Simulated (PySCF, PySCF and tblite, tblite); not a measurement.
# 4-methoxypyridine n-oxide (C₆H₇NO₂): a path driven as rotation about a bond, and NMR exchange, part 2 of 2

PySCF and tblite. Atoms count from 0. Earlier steps stand in the parts before.

## (8) The path in numbers

Job settings and geometry (Å):

```
{"job": {"smiles": "COc1cc[n+]([O-])cc1", "charge": 0, "mult": 1, "motion": "rotation", "what": "aryl ether", "atoms": [2, 1], "drives": [{"terms": [["t", [3, 2, 1, 0], 0.5], ["t", [8, 2, 1, 0], 0.5]], "by": 180, "n": 12}], "study": "path", "level": {"kind": "nmr", "xc": "BHandHLYP", "basis": "pcSseg-1"}, "fields": [700, 800, 900], "first": 4, "seed": 978, "kind": "path"}, "charge": 0, "multiplicity": 1}
C      2.669764    -0.254850     0.443539
O      1.707725    -0.626259    -0.516285
C      0.419143    -0.261487    -0.313602
C     -0.065171     0.462039     0.774218
C     -1.405146     0.765879     0.854338
N     -2.294673     0.389934    -0.090148
O     -3.513207     0.683388     0.010854
C     -1.832032    -0.315125    -1.152482
C     -0.510383    -0.646797    -1.285934
H      2.449039    -0.691886     1.422291
H      2.743279     0.833024     0.537416
H      3.616074    -0.649412     0.078044
H      0.582318     0.797460     1.567596
H     -1.820259     1.323640     1.679469
H     -2.579919    -0.592723    -1.878710
H     -0.174150    -1.207883    -2.142013
```

The program printed:

```text
stationary points (kcal/mol above the start)
  n  kind          group   xTB      DFT    lowest mode
  0  minimum      Cs       0.00     0.00      85.6
  1  saddle       Cs       5.05     2.79     -84.1
  2  minimum      Cs       0.00     0.00      85.4

GFN2-xTB energies: T/K, barrier G, reaction G (kcal/mol), k forward, k back (1/s)
 150.00     4.65     0.01   1.06e+06   1.08e+06
 200.00     4.70     0.01   6.11e+07    6.2e+07
 250.00     4.77     0.01   7.05e+08   7.14e+08
 298.15     4.85     0.01   3.45e+09   3.49e+09
 350.00     4.96     0.01   1.17e+10   1.19e+10
 400.00     5.07     0.01   2.84e+10   2.87e+10
 500.00     5.32     0.01   9.85e+10   9.96e+10

BHandHLYP/pcSseg-1 + D3(BJ) energies: T/K, barrier G, reaction G (kcal/mol), k forward, k back (1/s)
 150.00     2.39     0.01   2.09e+09   2.13e+09
 200.00     2.44     0.01    1.8e+10   1.83e+10
 250.00     2.51     0.01   6.66e+10   6.76e+10
 298.15     2.59     0.01   1.56e+11   1.58e+11
 350.00     2.70     0.01   3.03e+11   3.06e+11
 400.00     2.81     0.01   4.88e+11   4.93e+11
 500.00     3.06     0.01   9.58e+11   9.69e+11
```

Barriers by level (kcal/mol; entropies in cal/(mol K)). Zero-point and thermal terms come from xTB in every row. ΔG‡ leaves symmetry out; the rate counts equivalent paths (a factor of 2); effective ΔG‡, where given, is the barrier that would give that rate by Eyring's equation alone:

| level | ΔE‡ | with zero-point | ΔH‡ | ΔS‡ | ΔG‡ (298 K) | ΔE of reaction | k at 298 K (1/s) | effective ΔG‡ |
| --- | --- | --- | --- | --- | --- | --- | --- | --- |
| GFN2-xTB | 5.05 | 4.59 | 4.24 | -2.1 | 4.85 | 0.00 | 3.4e+09 | 4.44 |
| BHandHLYP/pcSseg-1 + D3(BJ) | 2.79 | 2.33 | 1.98 | -2.1 | 2.59 | 0.00 | 1.6e+11 | 2.18 |

Sites that the driver pairs across this motion, and where their lines would merge (no couplings; faster rotations or exchange between molecules can average them sooner):

| nucleus | sites: shielding (ppm) | proton frequency (MHz) | spread (Hz) | coalescence (K) | lines at 298 K |
| --- | --- | --- | --- | --- | --- |
| ¹³C | C3: 73.3; C8: 62.3 | 700 | 1931 | 58 | 1 |
| ¹³C | C3: 73.3; C8: 62.3 | 800 | 2207 | 59 | 1 |
| ¹³C | C3: 73.3; C8: 62.3 | 900 | 2482 | 59 | 1 |
| ¹H | H12: 25.37; H15: 24.83 | 700 | 374 | 54 | 1 |
| ¹H | H12: 25.37; H15: 24.83 | 800 | 427 | 54 | 1 |
| ¹H | H12: 25.37; H15: 24.83 | 900 | 481 | 55 | 1 |
| ¹³C | C4: 38.2; C7: 37.0 | 700 | 221 | 53 | 1 |
| ¹³C | C4: 38.2; C7: 37.0 | 800 | 252 | 53 | 1 |
| ¹³C | C4: 38.2; C7: 37.0 | 900 | 284 | 54 | 1 |

## (9) Shieldings, start: BHandHLYP/pcSseg-1 in methanol

Job settings and geometry (Å):

```
{"job": {"kind": "nmr", "xc": "BHandHLYP", "basis": "pcSseg-1", "solvent": "methanol", "pop": false}, "charge": 0, "multiplicity": 1}
C      2.669764    -0.254850     0.443539
O      1.707725    -0.626259    -0.516285
C      0.419143    -0.261487    -0.313602
C     -0.065171     0.462039     0.774218
C     -1.405146     0.765879     0.854338
N     -2.294673     0.389934    -0.090148
O     -3.513207     0.683388     0.010854
C     -1.832032    -0.315125    -1.152482
C     -0.510383    -0.646797    -1.285934
H      2.449039    -0.691886     1.422291
H      2.743279     0.833024     0.537416
H      3.616074    -0.649412     0.078044
H      0.582318     0.797460     1.567596
H     -1.820259     1.323640     1.679469
H     -2.579919    -0.592723    -1.878710
H     -0.174150    -1.207883    -2.142013
```

The program printed:

```text
coarse grid: 14096 points
cycle   1  E = -437.4494573227  dE =  2.211e+00  |g| = 9.332e-01  |ddm| = 3.824e+00
cycle   2  E = -437.3238106063  dE =  1.256e-01  |g| = 1.267e+00  |ddm| = 1.784e+00
cycle   3  E = -437.6115190978  dE = -2.877e-01  |g| = 1.199e-01  |ddm| = 1.205e+00
cycle   4  E = -437.6134957937  dE = -1.977e-03  |g| = 7.118e-02  |ddm| = 1.423e-01
cycle   5  E = -437.6144466598  dE = -9.509e-04  |g| = 1.239e-02  |ddm| = 6.205e-02
cycle   6  E = -437.6144775330  dE = -3.087e-05  |g| = 4.444e-03  |ddm| = 1.349e-02
cycle   7  E = -437.6144824930  dE = -4.960e-06  |g| = 1.180e-03  |ddm| = 4.381e-03
final grid: 138264 points
cycle   8  E = -437.6744104067  dE = -2.319e-05  |g| = 3.225e-03  |ddm| = 2.430e-02
cycle   9  E = -437.6744107538  dE = -3.471e-07  |g| = 3.179e-03  |ddm| = 4.923e-03
cycle  10  E = -437.6744127634  dE = -2.010e-06  |g| = 5.319e-04  |ddm| = 2.312e-03
cycle  11  E = -437.6744128175  dE = -5.405e-08  |g| = 1.450e-04  |ddm| = 4.953e-04
cycle  12  E = -437.6744128232  dE = -5.765e-09  |g| = 3.946e-05  |ddm| = 1.726e-04
cycle  13  E = -437.6744128237  dE = -4.196e-10  |g| = 1.462e-05  |ddm| = 4.847e-05
converged SCF energy = -437.6744128237

GIAO shielding tensors (ppm)
atom      isotropic    diamagn.    paramagn.     s11        s22        s33       span
  0 C      130.394     243.806    -113.412    102.716    109.539    178.928     76.211
  1 O      236.919     399.080    -162.162    127.100    276.699    306.958    179.858
  2 C       17.919     254.710    -236.791    -67.234     -0.982    121.972    189.205
  3 C       70.717     261.086    -190.369    -21.548     54.524    179.176    200.725
  4 C       36.197     247.996    -211.800    -47.611     28.760    127.441    175.053
  5 N      -57.483     318.963    -376.446   -201.124   -123.770    152.445    353.569
  6 O       25.941     402.899    -376.958    -54.499    -32.564    164.885    219.384
  7 C       36.243     246.517    -210.274    -46.489     28.803    126.415    172.904
  8 C       61.891     256.551    -194.659    -32.176     54.472    163.378    195.553
  9 H       27.930      29.178      -1.248     24.580     25.564     33.645      9.065
 10 H       27.928      29.174      -1.246     24.580     25.558     33.646      9.065
 11 H       27.458      27.333       0.125     23.023     25.947     33.405     10.382
 12 H       24.746      32.899      -8.153     20.642     24.577     29.019      8.377
 13 H       23.236      29.193      -5.957     19.553     23.534     26.620      7.067
 14 H       23.306      28.529      -5.223     19.628     23.842     26.447      6.819
 15 H       24.520      31.002      -6.482     20.841     24.470     28.249      7.408
```

Run time: 30 s. Hardware: 1 thread of AMD EPYC 7B13, shared host; peak memory 1 GiB.

In short: HOMO -7.02 eV, LUMO 0.14 eV; dipole 7.46 D.

## (10) Single-point energy, saddle of leg 1: BHandHLYP/pcSseg-1 in methanol

Job settings and geometry (Å):

```
{"job": {"kind": "sp", "xc": "BHandHLYP", "basis": "pcSseg-1", "solvent": "methanol", "pop": false}, "charge": 0, "multiplicity": 1}
C      2.570958    -0.626281     0.320478
O      1.855368     0.283472    -0.492354
C      0.493193     0.256675    -0.309277
C     -0.127063     1.092548     0.616780
C     -1.493867     1.079949     0.746095
N     -2.279863     0.266906    -0.000344
O     -3.525307     0.269160     0.140707
C     -1.683711    -0.547880    -0.904078
C     -0.321584    -0.575389    -1.074009
H      2.271688    -1.660461     0.118493
H      2.419838    -0.412921     1.384222
H      3.620853    -0.494591     0.067800
H      0.463737     1.759288     1.224800
H     -2.021539     1.711260     1.444426
H     -2.357390    -1.168392    -1.474850
H      0.114690    -1.233344    -1.808889
```

The program printed:

```text
coarse grid: 14096 points
cycle   1  E = -437.4391249376  dE =  2.183e+00  |g| = 9.471e-01  |ddm| = 3.820e+00
cycle   2  E = -437.2998039282  dE =  1.393e-01  |g| = 1.307e+00  |ddm| = 1.789e+00
cycle   3  E = -437.6056226203  dE = -3.058e-01  |g| = 1.325e-01  |ddm| = 1.209e+00
cycle   4  E = -437.6080434391  dE = -2.421e-03  |g| = 7.743e-02  |ddm| = 1.580e-01
cycle   5  E = -437.6091709882  dE = -1.128e-03  |g| = 1.142e-02  |ddm| = 6.609e-02
cycle   6  E = -437.6091979553  dE = -2.697e-05  |g| = 4.929e-03  |ddm| = 1.291e-02
cycle   7  E = -437.6092036372  dE = -5.682e-06  |g| = 1.216e-03  |ddm| = 4.395e-03
final grid: 138264 points
cycle   8  E = -437.6687292850  dE = -2.038e-05  |g| = 2.970e-03  |ddm| = 1.685e-02
cycle   9  E = -437.6687295271  dE = -2.421e-07  |g| = 2.946e-03  |ddm| = 4.192e-03
cycle  10  E = -437.6687312208  dE = -1.694e-06  |g| = 5.097e-04  |ddm| = 2.052e-03
cycle  11  E = -437.6687312669  dE = -4.604e-08  |g| = 1.292e-04  |ddm| = 4.673e-04
cycle  12  E = -437.6687312711  dE = -4.209e-09  |g| = 4.080e-05  |ddm| = 1.503e-04
cycle  13  E = -437.6687312714  dE = -3.505e-10  |g| = 1.267e-05  |ddm| = 4.561e-05
converged SCF energy = -437.6687312714
```

It took 16 s on 1 thread of AMD EPYC 7B13, shared host; peak memory 0.68 GiB.

Key values: HOMO -7.33 eV, LUMO -0.09 eV; dipole 6.28 D.

## (11) Second level: BHandHLYP/pcSseg-1 + D3(BJ), IEF-PCM methanol

Job settings and geometry (Å):

```
{"job": {"smiles": "COc1cc[n+]([O-])cc1", "charge": 0, "mult": 1, "motion": "rotation", "what": "aryl ether", "atoms": [2, 1], "drives": [{"terms": [["t", [3, 2, 1, 0], 0.5], ["t", [8, 2, 1, 0], 0.5]], "by": 180, "n": 12}], "study": "path", "level": {"kind": "nmr", "xc": "BHandHLYP", "basis": "pcSseg-1", "wide": true, "solvent": "methanol"}, "fields": [700, 800, 900], "first": 4, "seed": 978, "kind": "pathvar"}, "charge": 0, "multiplicity": 1}
C      2.669764    -0.254850     0.443539
O      1.707725    -0.626259    -0.516285
C      0.419143    -0.261487    -0.313602
C     -0.065171     0.462039     0.774218
C     -1.405146     0.765879     0.854338
N     -2.294673     0.389934    -0.090148
O     -3.513207     0.683388     0.010854
C     -1.832032    -0.315125    -1.152482
C     -0.510383    -0.646797    -1.285934
H      2.449039    -0.691886     1.422291
H      2.743279     0.833024     0.537416
H      3.616074    -0.649412     0.078044
H      0.582318     0.797460     1.567596
H     -1.820259     1.323640     1.679469
H     -2.579919    -0.592723    -1.878710
H     -0.174150    -1.207883    -2.142013
```

The program printed:

```text
stationary points (kcal/mol above the start)
  n  kind          group   xTB      DFT    lowest mode
  0  minimum      Cs       0.00     0.00      85.6
  1  saddle       Cs       5.05     3.58     -84.1
  2  minimum      Cs       0.00     0.00      85.4

GFN2-xTB energies: T/K, barrier G, reaction G (kcal/mol), k forward, k back (1/s)
 150.00     4.65     0.01   1.06e+06   1.08e+06
 200.00     4.70     0.01   6.11e+07    6.2e+07
 250.00     4.77     0.01   7.05e+08   7.14e+08
 298.15     4.85     0.01   3.45e+09   3.49e+09
 350.00     4.96     0.01   1.17e+10   1.19e+10
 400.00     5.07     0.01   2.84e+10   2.87e+10
 500.00     5.32     0.01   9.85e+10   9.96e+10

BHandHLYP/pcSseg-1 + D3(BJ) energies: T/K, barrier G, reaction G (kcal/mol), k forward, k back (1/s)
 150.00     2.39     0.01   2.09e+09   2.13e+09
 200.00     2.44     0.01    1.8e+10   1.83e+10
 250.00     2.51     0.01   6.66e+10   6.76e+10
 298.15     2.59     0.01   1.56e+11   1.58e+11
 350.00     2.70     0.01   3.03e+11   3.06e+11
 400.00     2.81     0.01   4.88e+11   4.93e+11
 500.00     3.06     0.01   9.58e+11   9.69e+11

BHandHLYP/pcSseg-1 + D3(BJ), IEF-PCM methanol energies: T/K, barrier G, reaction G (kcal/mol), k forward, k back (1/s)
 150.00     3.17     0.01   1.53e+08   1.55e+08
 200.00     3.22     0.01   2.53e+09   2.57e+09
 250.00     3.29     0.01   1.39e+10   1.41e+10
 298.15     3.37     0.01   4.19e+10   4.24e+10
 350.00     3.48     0.01   9.86e+10   9.97e+10
 400.00     3.59     0.01   1.83e+11   1.85e+11
 500.00     3.84     0.01   4.37e+11   4.42e+11
```

Barriers by level (kcal/mol; entropies in cal/(mol K)). Zero-point and thermal terms come from xTB in every row. ΔG‡ leaves symmetry out; the rate counts equivalent paths (a factor of 2); effective ΔG‡, where given, is the barrier that would give that rate by Eyring's equation alone:

| level | ΔE‡ | with zero-point | ΔH‡ | ΔS‡ | ΔG‡ (298 K) | ΔE of reaction | k at 298 K (1/s) | effective ΔG‡ |
| --- | --- | --- | --- | --- | --- | --- | --- | --- |
| GFN2-xTB | 5.05 | 4.59 | 4.24 | -2.1 | 4.85 | 0.00 | 3.4e+09 | 4.44 |
| BHandHLYP/pcSseg-1 + D3(BJ) | 2.79 | 2.33 | 1.98 | -2.1 | 2.59 | 0.00 | 1.6e+11 | 2.18 |
| BHandHLYP/pcSseg-1 + D3(BJ), IEF-PCM methanol | 3.57 | 3.11 | 2.76 | -2.1 | 3.37 | 0.00 | 4.2e+10 | 2.96 |

## (12) Results

What follows sums up all 2 parts.

| quantity | value |
| --- | --- |
| barrier (BHandHLYP/pcSseg-1 + D3(BJ)) | ΔE‡ 2.8, ΔG‡(298 K) 2.6 kcal/mol |
| barrier (GFN2-xTB) | ΔE‡ 5.0 kcal/mol |
| rate at 298 K | 1.6e+11 s⁻¹ |
| end of the path | the start, renumbered or mirrored |
| coalescence of ¹³C C3 | 59 K at 900 MHz |

The barrier is 2.8 kcal/mol at the DFT level (xTB: 5.0); with thermal terms and the count of paths the DFT value gives a rate of 1.6e+11 s⁻¹ at 298 K. An error of 1.4 kcal/mol changes that rate tenfold. The ¹³C lines of C3 and its partners, 2482 Hz apart at 900 MHz, merge at 59 K, so by this path alone the exchange at 298 K is fast for them; other paths were not followed. BHandHLYP/pcSseg-1 + D3(BJ), IEF-PCM methanol moves the barrier from 2.8 to 3.6 kcal/mol.
